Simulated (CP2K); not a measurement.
# KBr (SMILES [K][Br]) at PBE/def2-TZVPP

Aim: the energy change on altering one bond length of KBr at PBE/def2-TZVPP, from 2 runs. 

Program for the calculation: CP2K 2026.2.

3 further runs of the same task are left out: 3 that didn't finish.

### Step 1. Starting point

The species is KBr (2 atoms), meant as a singlet with charge 0. As SMILES, `[K][Br]`. Geometry: relaxed at PBE0-D4/def2-TZVP.

Bond lengths: K1–Br2 2.848 Å.

### Step 2. A single-point energy at PBE/def2-TZVPP

job.inp

```
&GLOBAL
    PROJECT job
    RUN_TYPE ENERGY
    PRINT_LEVEL MEDIUM
&END GLOBAL

&FORCE_EVAL
    METHOD QUICKSTEP
    &DFT
        BASIS_SET_FILE_NAME ./def2_tzvpp.basis
        POTENTIAL_FILE_NAME POTENTIAL
        CHARGE 0
        MULTIPLICITY 1
        &QS
            METHOD GAPW
            EPS_DEFAULT 1.0E-10
        &END QS
        &MGRID
            CUTOFF 280
            REL_CUTOFF 50
            NGRIDS 4
        &END MGRID
        &POISSON
            PERIODIC NONE
            POISSON_SOLVER MULTIPOLE
        &END POISSON
        &SCF
            SCF_GUESS ATOMIC
            EPS_SCF 1.0E-07
            MAX_SCF 80
            ADDED_MOS 5
            &DIAGONALIZATION
                ALGORITHM STANDARD
            &END DIAGONALIZATION
            &MIXING
                METHOD BROYDEN_MIXING
                ALPHA 0.2
                NBUFFER 8
            &END MIXING
        &END SCF
        &XC
            &XC_FUNCTIONAL
                &GGA_X_PBE
                &END GGA_X_PBE
                &GGA_C_PBE
                &END GGA_C_PBE
            &END XC_FUNCTIONAL
        &END XC
        &PRINT
            &MOMENTS
                PERIODIC F
                REFERENCE COM
                MAX_MOMENT 1
            &END MOMENTS
            &MO ON
                ENERGIES T
                OCCUPATION_NUMBERS T
                NDIGITS 6
                &EACH
                    QS_SCF 0
                &END EACH
                ADD_LAST NUMERIC
            &END MO
            &LOWDIN ON
            &END LOWDIN
            &HIRSHFELD OFF
            &END HIRSHFELD
        &END PRINT
    &END DFT
    &SUBSYS
        &CELL
            ABC [angstrom] 11.8 10.3 10.6
            PERIODIC NONE
        &END CELL
        &COORD
            K      1.227000    -0.459700     0.613400
            Br    -1.197500     0.399500    -0.609300
        &END COORD
        &TOPOLOGY
            &CENTER_COORDINATES
            &END CENTER_COORDINATES
        &END TOPOLOGY
        &KIND K
            BASIS_SET def2-TZVPP
            POTENTIAL ALL
            LEBEDEV_GRID 194
            RADIAL_GRID 100
        &END KIND
        &KIND Br
            BASIS_SET def2-TZVPP
            POTENTIAL ALL
            LEBEDEV_GRID 194
            RADIAL_GRID 100
        &END KIND
    &END SUBSYS
&END FORCE_EVAL
```

Command:

```bash
$ OMP_NUM_THREADS=1 cp2k.psmp -i job.inp > job.out 2>&1
```

Output:

```text
CP2K| version string:                                       CP2K version 2026.2
[...]
 GLOBAL| Method name                                                        CP2K
[...]
 GLOBAL| Run type                                                         ENERGY
[...]
 DFT| Spin restricted Kohn-Sham (RKS) calculation                            RKS
 DFT| Multiplicity                                                             1
[...]
 DFT| Charge                                                                   0
[...]
 FUNCTIONAL| GGA_X_PBE:
[...]
 FUNCTIONAL| GGA_C_PBE:
[...]
 QS| Method:                                                                GAPW
[...]
 QS| Density cutoff [a.u.]:                                                140.0
[...]
 QS| Relative density cutoff [a.u.]:                                        25.0
[...]
                             - Atoms:                                          2
[...]
                             - Spherical basis functions:                     81
[...]
 Number of electrons:                                                         54
[...]
     1 NoMix/Diag. 0.20E+00    1.1     0.76079623     -3173.4865281760 -3.17E+03
[...]
    57 Broy./Diag. 0.20E+00    1.3     0.00000008     -3173.5551984619 -6.40E-07
  *** SCF run converged in    57 steps ***
[...]
  Overlap energy of the core charge distribution:               0.00000000000001
  Self energy of the core charge distribution:               -945.72278942192656
  Core Hamiltonian energy:                                  -2430.42277344558715
  Hartree energy:                                             115.64802497551904
  Exchange-correlation energy:                                -20.46428054702720
[...]
                     Mulliken Population Analysis
 #  Atom  Element  Kind  Atomic population                           Net charge
       1     K        1         18.302735                              0.697265
       2     Br       2         35.697265                             -0.697265
 # Total charge                             54.000000                  0.000000
[...]
  Dipole moment [Debye]
    X=  0.8786914E+01 Y= -0.3136814E+01 Z=  0.4455320E+01  Total=     10.3392135
 ENERGY| Total FORCE_EVAL ( QS ) energy [hartree]          -3173.555198461909640
[...]
```

Run time: 73 s. Hardware: 1 thread of Arm Neoverse V2, shared host; peak memory 1.1 GiB.

### Step 3. The distorted shape, same level

molecule.inp

```
&FORCE_EVAL
 METHOD QS
 &DFT
  BASIS_SET_FILE_NAME ./def2_tzvpp.basis
  POTENTIAL_FILE_NAME POTENTIAL
  CHARGE 0
  MULTIPLICITY 1
  &QS
   METHOD GAPW
   EPS_DEFAULT 1.0E-10
  &END QS
  &MGRID
   CUTOFF 280
   REL_CUTOFF 50
   NGRIDS 4
  &END MGRID
  &POISSON
   PERIODIC NONE
   POISSON_SOLVER MULTIPOLE
  &END POISSON
  &SCF
   SCF_GUESS ATOMIC
   EPS_SCF 1.0E-06
   MAX_SCF 30
   &OT ON
    MINIMIZER DIIS
    PRECONDITIONER FULL_ALL
   &END OT
   &OUTER_SCF
    EPS_SCF 1.0E-06
    MAX_SCF 5
   &END OUTER_SCF
  &END SCF
  &XC
   &XC_FUNCTIONAL
    &GGA_X_PBE
    &END GGA_X_PBE
    &GGA_C_PBE
    &END GGA_C_PBE
   &END XC_FUNCTIONAL
  &END XC
  &PRINT
   &MOMENTS
    PERIODIC F
    REFERENCE COM
    MAX_MOMENT 1
   &END MOMENTS
   &MO_CUBES
    NLUMO 1
    NHOMO -1
    WRITE_CUBE F
   &END MO_CUBES
   &LOWDIN ON
   &END LOWDIN
   &HIRSHFELD OFF
   &END HIRSHFELD
  &END PRINT
 &END DFT
 &SUBSYS
  &CELL
   ABC [angstrom] 12.2 10.4 10.8
   PERIODIC NONE
  &END CELL
  &COORD
   K      1.590706    -0.588591     0.796821
   Br    -1.197500     0.399500    -0.609300
  &END COORD
  &TOPOLOGY
   &CENTER_COORDINATES
   &END CENTER_COORDINATES
  &END TOPOLOGY
  &KIND K
   BASIS_SET def2-TZVPP
   POTENTIAL ALL
   LEBEDEV_GRID 194
   RADIAL_GRID 100
  &END KIND
  &KIND Br
   BASIS_SET def2-TZVPP
   POTENTIAL ALL
   LEBEDEV_GRID 194
   RADIAL_GRID 100
  &END KIND
 &END SUBSYS
&END FORCE_EVAL
&GLOBAL
 PROJECT molecule
 RUN_TYPE ENERGY
 PRINT_LEVEL MEDIUM
&END GLOBAL
```

Command:

```bash
$ OMP_NUM_THREADS=1 cp2k.psmp -i molecule.inp -o molecule.out
```

Output:

```text
CP2K| version string:                                       CP2K version 2026.2
[...]
 GLOBAL| Method name                                                        CP2K
[...]
 GLOBAL| Run type                                                         ENERGY
[...]
 DFT| Spin restricted Kohn-Sham (RKS) calculation                            RKS
 DFT| Multiplicity                                                             1
[...]
 DFT| Charge                                                                   0
[...]
 FUNCTIONAL| GGA_X_PBE:
[...]
 FUNCTIONAL| GGA_C_PBE:
[...]
 QS| Method:                                                                GAPW
[...]
 QS| Density cutoff [a.u.]:                                                140.0
[...]
 QS| Relative density cutoff [a.u.]:                                        25.0
[...]
                             - Atoms:                                          2
[...]
                             - Spherical basis functions:                     81
[...]
 Number of electrons:                                                         54
[...]
     1 OT DIIS     0.15E+00    1.3     0.39634742     -3136.2177031913 -3.14E+03
[...]
    10 OT DIIS     0.15E+00    1.3     0.00000066     -3173.5463356189 -1.32E-08
  *** SCF run converged in    10 steps ***
[...]
  Overlap energy of the core charge distribution:               0.00000000000000
  Self energy of the core charge distribution:               -945.72278942192656
  Core Hamiltonian energy:                                  -2430.49178186169956
  Hartree energy:                                             115.70421664146640
  Exchange-correlation energy:                                -20.43552805673978
[...]
                     Mulliken Population Analysis
 #  Atom  Element  Kind  Atomic population                           Net charge
       1     K        1         18.284371                              0.715629
       2     Br       2         35.715629                             -0.715629
 # Total charge                             54.000000                 -0.000000
[...]
  Dipole moment [Debye]
    X=  0.1043841E+02 Y= -0.3728613E+01 Z=  0.5294377E+01  Total=     12.2838632
[...]
 HOMO - LUMO gap [eV] :    2.110708
 ENERGY| Total FORCE_EVAL ( QS ) energy [hartree]          -3173.546335618938883
[...]
```

Wall time 56 s (1 thread of Arm Neoverse V2, shared host); peak memory 0.79 GiB.

### Step 4. Results

Level: PBE/def2-TZVPP.

```
                                                          quantity           value
                                         first shape: total energy  -3173.55520 Eh
                                        first shape: dipole moment         10.34 D
                                          first shape: HOMO energy        -4.58 eV
                                          first shape: LUMO energy        -1.75 eV
                                        first shape: HOMO–LUMO gap         2.83 eV
                                     distorted shape: total energy  -3173.54634 Eh
                                    distorted shape: dipole moment         12.28 D
                                      distorted shape: HOMO energy        -4.17 eV
                                      distorted shape: LUMO energy        -2.06 eV
                                    distorted shape: HOMO–LUMO gap         2.11 eV
energy change with the K1–Br2 bond stretched from 2.848 to 3.275 Å        0.241 eV
```

In words: With the K1–Br2 bond stretched from 2.848 to 3.275 Å the energy rises by 0.24 eV (23.3 kJ/mol). The first shape isn't relaxed at this level, so the change isn't measured from a minimum.
